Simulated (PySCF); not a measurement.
**C5H8OS: a tour of settings**

Aim: see how C5H8OS (`C[C@@H]1CC(=O)CS1`) answers to the choice of functional, basis, grid and SCF options, and what happens with inputs that are wrong on purpose.

Computed with PySCF 2.14.0, with density-fitted response routines of our own, on a single molecule in the gas phase. Atoms are numbered from 0 throughout.

## Step 1: Starting geometry

15 atoms, charge 0, multiplicity 1; geometry from: GFN2-xTB.

Bonds of the start (Å): C0–C1 1.52, C1–C2 1.52, C2–C3 1.51, C3–O4 1.20, C3–C5 1.51, C5–S6 1.81, S6–C1 1.84, C0–H7 1.09, C0–H8 1.09, C0–H9 1.09, C1–H10 1.09, C2–H11 1.09, C2–H12 1.09, C5–H13 1.09, C5–H14 1.09.

## Step 2: Excited states and response: B97-2/def2-SVPD

What the job is given:

```
{"job": {"kind": "uv", "xc": "B97-2", "basis": "def2-SVPD", "nstates": 12, "ntriplets": 2, "tda": true}, "charge": 0, "multiplicity": 1}
C      1.751698    -0.078415     0.403277
C      0.650314    -0.737206    -0.410651
C     -0.209702     0.271678    -1.153171
C     -1.222635     0.844102    -0.187609
O     -1.731135     1.927223    -0.275087
C     -1.537956    -0.131786     0.927145
S     -0.533112    -1.620132     0.685920
H      2.474838     0.395668    -0.257762
H      1.337055     0.681883     1.062238
H      2.266970    -0.820398     1.008387
H      1.066917    -1.492930    -1.077393
H      0.378943     1.070402    -1.605293
H     -0.780127    -0.223302    -1.945043
H     -1.322408     0.322424     1.896561
H     -2.594074    -0.401221     0.906570
```

Method: TDA B97-2/def2-SVPD, vertical, gas phase, core orbitals frozen in the response.

On the command line:

```
$ OMP_NUM_THREADS=1 python probes_run.py task.json out
```

This one command runs all jobs of the session in turn.

Log:

```text
coarse grid: 13104 points
cycle   1  E = -668.1947722905  dE =  9.192e-01  |g| = 7.729e-01  |ddm| = 5.621e+00
cycle   2  E = -667.7507555064  dE =  4.440e-01  |g| = 1.673e+00  |ddm| = 3.060e+00
cycle   3  E = -668.3161923422  dE = -5.654e-01  |g| = 1.611e-01  |ddm| = 2.435e+00
cycle   4  E = -668.3221483277  dE = -5.956e-03  |g| = 5.824e-02  |ddm| = 3.431e-01
cycle   5  E = -668.3229284859  dE = -7.802e-04  |g| = 1.469e-02  |ddm| = 1.348e-01
cycle   6  E = -668.3229839241  dE = -5.544e-05  |g| = 4.651e-03  |ddm| = 3.893e-02
cycle   7  E = -668.3229889605  dE = -5.036e-06  |g| = 1.125e-03  |ddm| = 8.870e-03
final grid: 121976 points
cycle   8  E = -668.4004202896  dE = -3.724e-05  |g| = 6.398e-03  |ddm| = 1.694e-01
cycle   9  E = -668.4003954140  dE =  2.488e-05  |g| = 1.302e-02  |ddm| = 2.176e-02
cycle  10  E = -668.4004279266  dE = -3.251e-05  |g| = 8.637e-04  |ddm| = 1.392e-02
cycle  11  E = -668.4004280905  dE = -1.639e-07  |g| = 2.150e-04  |ddm| = 1.749e-03
cycle  12  E = -668.4004281015  dE = -1.095e-08  |g| = 7.409e-05  |ddm| = 6.427e-04
cycle  13  E = -668.4004281028  dE = -1.370e-09  |g| = 2.023e-05  |ddm| = 1.882e-04
cycle  14  E = -668.4004281030  dE = -1.148e-10  |g| = 3.052e-06  |ddm| = 4.879e-05
converged SCF energy = -668.4004281030

Static polarisability (au): isotropic 78.401, principal 67.253 81.884 86.065

Singlet excitations
state   eV       nm        f      main configurations
  1   4.3000    288.3   0.00059   H->L 0.61, H-1->L 0.38
  2   4.5248    274.0   0.00092   H-1->L 0.60, H->L 0.39
  3   5.2881    234.5   0.00018   H->L+1 0.97
  4   6.0478    205.0   0.03847   H->L+2 0.96
  5   6.5202    190.2   0.00532   H->L+3 0.95
  6   6.7074    184.8   0.02618   H-1->L+1 0.91
  7   6.8010    182.3   0.01228   H->L+4 0.80, H->L+5 0.14
  8   6.8858    180.1   0.00311   H-2->L 0.92
  9   6.9614    178.1   0.00820   H->L+5 0.77, H->L+4 0.16
 10   6.9813    177.6   0.01175   H-1->L+2 0.91
 11   7.4856    165.6   0.00588   H-1->L+3 0.84
 12   7.5197    164.9   0.00343   H->L+6 0.75, H->L+8 0.10

Triplet excitations (Tamm-Dancoff, eV): 3.8699 4.3442
```

Wall time 35 s (1 thread of Arm Neoverse V2, shared host); peak memory 0.84 GiB.

The orbitals next to the gap, with their largest atomic shares:

```csv
orbital,eV,atoms
HOMO−3,-9.84,"O4 28 %, C2 16 %, C0 13 %"
HOMO−2,-9.01,"S6 51 %, C1 14 %, C2 9 %"
HOMO−1,-7.33,"O4 56 %, C3 11 %, C5 10 %"
HOMO,-6.45,"S6 69 %, C5 10 %, C1 7 %"
LUMO,-1.07,"C3 38 %, O4 30 %, C5 8 %"
LUMO+1,0.22,"S6 61 %, C1 10 %, C5 9 %"
LUMO+2,0.52,"S6 18 %, C0 13 %, C2 9 %"
```

With each of the 12 states as a Gaussian band of 0.4 eV half-width at 1/e, the curve within the window shown has maxima at 280 nm (ε 57), 202 nm (ε 1,800), 183 nm (ε 2,500) L/(mol cm). Beyond the last state computed it falls off for lack of states. The curve at chosen wavelengths:

(nm, ε (L/mol/cm)): (159, 209), (166, 592), (173, 1352), (180, 2348), (187, 2331), (194, 1824), (201, 1753), (208, 1584), (215, 1005), (222, 441), (229, 145), (236, 42), (243, 17), (251, 18), (258, 29), (265, 42), (272, 53), (279, 57), (286, 54), (293, 46), (300, 35), (307, 25), (314, 16), (321, 10), (328, 6), (335, 3)

Ground-state properties from the same run:

```csv
property,computed
dipole moment (D),2.00
polarisability (Å³),11.62
HOMO–LUMO gap (eV),5.38
−ε(HOMO) (eV),6.45
```

## Step 3: NMR shieldings: B3LYP/pcseg-1

The job, as its differences from that of step 2:

```diff
@@ -1,2 +1,2 @@
-{"job": {"kind": "uv", "xc": "B97-2", "basis": "def2-SVPD", "nstates": 12, "ntriplets": 2, "tda": true}, "charge": 0, "multiplicity": 1}
+{"job": {"kind": "nmr", "xc": "B3LYP", "basis": "pcseg-1", "pop": true, "scf": {"aux": "def2-universal-jkfit"}}, "charge": 0, "multiplicity": 1}
 C      1.751698    -0.078415     0.403277
```

With the program's defaults for keys left out, this is: GIAO B3LYP/pcseg-1 NMR shielding, non-relativistic, gas phase.

Log:

```text
final grid: 121976 points
cycle   1  E = -668.5827548202  dE =  9.879e-01  |g| = 7.877e-01  |ddm| = 3.996e+00
cycle   2  E = -668.1135753476  dE =  4.692e-01  |g| = 1.728e+00  |ddm| = 2.684e+00
cycle   3  E = -668.7065777066  dE = -5.930e-01  |g| = 1.761e-01  |ddm| = 2.064e+00
cycle   4  E = -668.7137286472  dE = -7.151e-03  |g| = 6.345e-02  |ddm| = 2.390e-01
cycle   5  E = -668.7146441144  dE = -9.155e-04  |g| = 1.560e-02  |ddm| = 7.616e-02
cycle   6  E = -668.7147071117  dE = -6.300e-05  |g| = 5.205e-03  |ddm| = 2.943e-02
cycle   7  E = -668.7147135187  dE = -6.407e-06  |g| = 1.260e-03  |ddm| = 5.883e-03
cycle   8  E = -668.7147138355  dE = -3.168e-07  |g| = 4.224e-04  |ddm| = 1.875e-03
cycle   9  E = -668.7147138771  dE = -4.153e-08  |g| = 1.282e-04  |ddm| = 6.817e-04
cycle  10  E = -668.7147138809  dE = -3.823e-09  |g| = 3.305e-05  |ddm| = 1.642e-04
cycle  11  E = -668.7147138811  dE = -2.638e-10  |g| = 9.361e-06  |ddm| = 5.577e-05
converged SCF energy = -668.7147138811

GIAO shielding tensors (ppm)
atom      isotropic    diamagn.    paramagn.     s11        s22        s33       span
  0 C      165.149     247.155     -82.005    138.837    167.988    188.623     49.786
  1 C      146.278     249.100    -102.821    125.495    145.754    167.587     42.092
  2 C      140.247     251.499    -111.253    122.676    143.466    154.597     31.921
  3 C      -26.223     248.873    -275.096    -93.619    -45.390     60.338    153.957
  4 O     -288.230     397.295    -685.525   -852.599   -375.437    363.345   1215.944
  5 C      153.197     253.897    -100.700    132.098    148.956    178.536     46.438
  6 S      467.809    1057.220    -589.411    301.374    362.053    739.999    438.626
  7 H       30.664      29.722       0.943     25.938     28.022     38.031     12.093
  8 H       30.690      30.862      -0.172     26.801     30.054     35.214      8.413
  9 H       30.375      29.392       0.983     25.939     28.489     36.696     10.757
 10 H       28.740      31.221      -2.480     24.345     27.154     34.722     10.377
 11 H       29.776      31.324      -1.548     26.229     28.670     34.428      8.199
 12 H       29.196      29.882      -0.685     26.064     26.605     34.919      8.855
 13 H       28.453      30.068      -1.615     23.457     27.126     34.777     11.320
 14 H       28.675      28.754      -0.079     23.898     27.135     34.991     11.093
```

It took 19 s on 1 thread of Arm Neoverse V2, shared host; peak memory 0.83 GiB.

The references, computed at this level on geometries of the same kind, shield at (ppm): 1H TMS 31.95, 13C TMS 192.5, 17O H2O 339.0. Their shielding less the atom's gives the shift. The references are single molecules in the gas phase, so shifts against H2O, NH3, PH3, H3PO4 or CFCl3 are not on the usual liquid scales and can be off by tens of ppm. Atoms listed in one row are averaged.

```csv
atoms,environment,σ (ppm),δ (ppm)
C3,ketone carbonyl carbon,-26.2,218.7
C2,sp3 CH2 α to a carbonyl,140.2,52.3
C1,sp3 CH bonded to S,146.3,46.2
C5,"sp3 CH2 bonded to S, α to a carbonyl",153.2,39.3
C0,methyl carbon,165.1,27.4
H13,"hydrogen on an sp3 CH2 bonded to S, α to a carbonyl",28.45,3.50
H14,"hydrogen on an sp3 CH2 bonded to S, α to a carbonyl",28.67,3.28
H10,hydrogen on an sp3 CH bonded to S,28.74,3.21
H12,hydrogen on an sp3 CH2 α to a carbonyl,29.20,2.76
H11,hydrogen on an sp3 CH2 α to a carbonyl,29.78,2.18
"H7, H8, H9",hydrogen on a methyl carbon,30.58,1.38
O4,ketone oxygen,-288.2,627.2
S6,sulfide sulfur,468,–
```

Charges from the same density, by scheme (e):

```csv
atoms,Mulliken,IAO,Hirshfeld,ESP fit
C0,-0.10,-0.40,-0.11,-0.33
C1,-0.37,-0.16,-0.02,0.13
C2,-0.08,-0.31,-0.07,-0.50
C3,0.13,0.39,0.18,0.67
O4,-0.31,-0.40,-0.24,-0.51
C5,-0.21,-0.40,-0.08,-0.25
S6,0.00,0.04,-0.02,-0.25
```

Mayer bond orders: C0–C1 1.00, C1–C2 1.01, C2–C3 0.98, C3–O4 2.07, C3–C5 0.97, C5–S6 1.00, S6–C1 0.99.

Ring of atoms C1, C2, C3, C5, S6: NICS(0) -2.7, NICS(1) -2.6, NICS(1)zz -3.6 ppm (means of both faces). The ring holds saturated atoms, so no π current runs round it: these values come from its σ bonds, any local π bonds and neighbouring rings, and say nothing of aromaticity.

## Step 4: Excited states and response: B97-2/cc-pVDZ

The job, as its differences from that of step 3:

```diff
@@ -1,2 +1,2 @@
-{"job": {"kind": "nmr", "xc": "B3LYP", "basis": "pcseg-1", "pop": true, "scf": {"aux": "def2-universal-jkfit"}}, "charge": 0, "multiplicity": 1}
+{"job": {"kind": "uv", "xc": "B97-2", "basis": "cc-pVDZ", "nstates": 6, "ntriplets": 0, "tda": false}, "charge": 0, "multiplicity": 1}
 C      1.751698    -0.078415     0.403277
```

Method: TDDFT B97-2/cc-pVDZ, vertical, gas phase, core orbitals frozen in the response.

Log:

```text
coarse grid: 13104 points
cycle   1  E = -668.5672859867  dE =  1.025e+00  |g| = 8.039e-01  |ddm| = 7.116e+00
cycle   2  E = -668.1079659184  dE =  4.593e-01  |g| = 1.705e+00  |ddm| = 3.238e+00
cycle   3  E = -668.6969853940  dE = -5.890e-01  |g| = 1.723e-01  |ddm| = 2.228e+00
cycle   4  E = -668.7038891088  dE = -6.904e-03  |g| = 6.015e-02  |ddm| = 3.945e-01
cycle   5  E = -668.7047127555  dE = -8.236e-04  |g| = 1.615e-02  |ddm| = 1.046e-01
cycle   6  E = -668.7047809331  dE = -6.818e-05  |g| = 4.883e-03  |ddm| = 3.545e-02
cycle   7  E = -668.7047864101  dE = -5.477e-06  |g| = 1.285e-03  |ddm| = 8.302e-03
final grid: 121976 points
cycle   8  E = -668.7185360954  dE = -2.684e-05  |g| = 5.909e-03  |ddm| = 4.985e-02
cycle   9  E = -668.7185147013  dE =  2.139e-05  |g| = 1.189e-02  |ddm| = 2.122e-02
cycle  10  E = -668.7185433530  dE = -2.865e-05  |g| = 1.025e-03  |ddm| = 1.420e-02
cycle  11  E = -668.7185435859  dE = -2.329e-07  |g| = 1.240e-04  |ddm| = 1.729e-03
cycle  12  E = -668.7185435895  dE = -3.586e-09  |g| = 6.214e-05  |ddm| = 3.097e-04
cycle  13  E = -668.7185435905  dE = -1.028e-09  |g| = 1.554e-05  |ddm| = 1.280e-04
cycle  14  E = -668.7185435906  dE = -6.526e-11  |g| = 2.223e-06  |ddm| = 3.040e-05
converged SCF energy = -668.7185435906

Static polarisability (au): isotropic 67.366, principal 54.620 72.187 75.292

Singlet excitations
state   eV       nm        f      main configurations
  1   4.3375    285.8   0.00025   H-1->L 0.67, H->L 0.31
  2   4.6427    267.1   0.00136   H->L 0.68, H-1->L 0.31
  3   5.6262    220.4   0.00003   H->L+1 0.99
  4   6.8507    181.0   0.00595   H->L+2 0.98
  5   6.9614    178.1   0.01813   H-1->L+1 0.83, H-2->L 0.13
  6   7.0333    176.3   0.00851   H-2->L 0.84, H-1->L+1 0.11
```

Run time: 20 s. Hardware: 1 thread of Arm Neoverse V2, shared host; peak memory 0.74 GiB.

Key values: HOMO -6.26 eV, LUMO -0.70 eV; lowest singlet 4.34 eV.

## Step 5: Ultraviolet spectrum: PBE0/def2-SVPD

The job, as its differences from that of step 4:

```diff
@@ -1,2 +1,2 @@
-{"job": {"kind": "uv", "xc": "B97-2", "basis": "cc-pVDZ", "nstates": 6, "ntriplets": 0, "tda": false}, "charge": 0, "multiplicity": 1}
+{"job": {"kind": "uv", "xc": "PBE0", "basis": "def2-SVPD", "nstates": 6, "ntriplets": 2, "tda": true, "scf": {"level_shift": 2.0, "max_cycle": 53}}, "charge": 0, "multiplicity": 1}
 C      1.751698    -0.078415     0.403277
```

Method: TDA PBE0/def2-SVPD, vertical, gas phase, core orbitals frozen in the response.

Log:

```text
final grid: 121976 points
cycle   1  E = -667.4116245453  dE =  1.445e+00  |g| = 1.489e+00  |ddm| = 4.621e+00
cycle   2  E = -667.8883978317  dE = -4.768e-01  |g| = 5.248e-01  |ddm| = 1.698e+00
cycle   3  E = -667.9520387276  dE = -6.364e-02  |g| = 3.367e-01  |ddm| = 8.064e-01
cycle   4  E = -667.9781057301  dE = -2.607e-02  |g| = 2.437e-01  |ddm| = 4.810e-01
cycle   5  E = -667.9923566320  dE = -1.425e-02  |g| = 1.828e-01  |ddm| = 2.952e-01
cycle   6  E = -668.0001861579  dE = -7.830e-03  |g| = 1.444e-01  |ddm| = 2.097e-01
cycle   7  E = -668.0049284893  dE = -4.742e-03  |g| = 1.173e-01  |ddm| = 1.492e-01
cycle   8  E = -668.0079094708  dE = -2.981e-03  |g| = 9.720e-02  |ddm| = 1.173e-01
cycle   9  E = -668.0098634308  dE = -1.954e-03  |g| = 8.167e-02  |ddm| = 9.138e-02
cycle  10  E = -668.0111875752  dE = -1.324e-03  |g| = 6.851e-02  |ddm| = 7.321e-02
[... 33 cycles left out ...]
cycle  44  E = -668.0141216512  dE = -4.018e-08  |g| = 3.890e-04  |ddm| = 3.737e-04
cycle  45  E = -668.0141216828  dE = -3.163e-08  |g| = 3.436e-04  |ddm| = 3.333e-04
cycle  46  E = -668.0141217073  dE = -2.448e-08  |g| = 3.060e-04  |ddm| = 2.914e-04
cycle  47  E = -668.0141217274  dE = -2.011e-08  |g| = 2.697e-04  |ddm| = 2.655e-04
cycle  48  E = -668.0141217436  dE = -1.620e-08  |g| = 2.366e-04  |ddm| = 2.365e-04
cycle  49  E = -668.0141217561  dE = -1.254e-08  |g| = 2.098e-04  |ddm| = 2.096e-04
cycle  50  E = -668.0141217665  dE = -1.035e-08  |g| = 1.829e-04  |ddm| = 1.880e-04
cycle  51  E = -668.0141217744  dE = -7.858e-09  |g| = 1.649e-04  |ddm| = 1.659e-04
cycle  52  E = -668.0141217808  dE = -6.494e-09  |g| = 1.461e-04  |ddm| = 1.490e-04
cycle  53  E = -668.0141217861  dE = -5.266e-09  |g| = 1.298e-04  |ddm| = 1.344e-04
SCF not converged, last energy = -668.0141217861
```

Run time: 84 s. Hardware: 1 thread of Arm Neoverse V2, shared host; peak memory 0.79 GiB.

Why it failed: The energy still falls at cycle 53 (gradient 1.3e-04): so large a level shift slows each step until the cap is reached. The remedy is to lower it to 0.1 to 0.3, or drop it. Numbers printed on the way are no properties of the molecule.

(Part 1 of 2 ends here.)
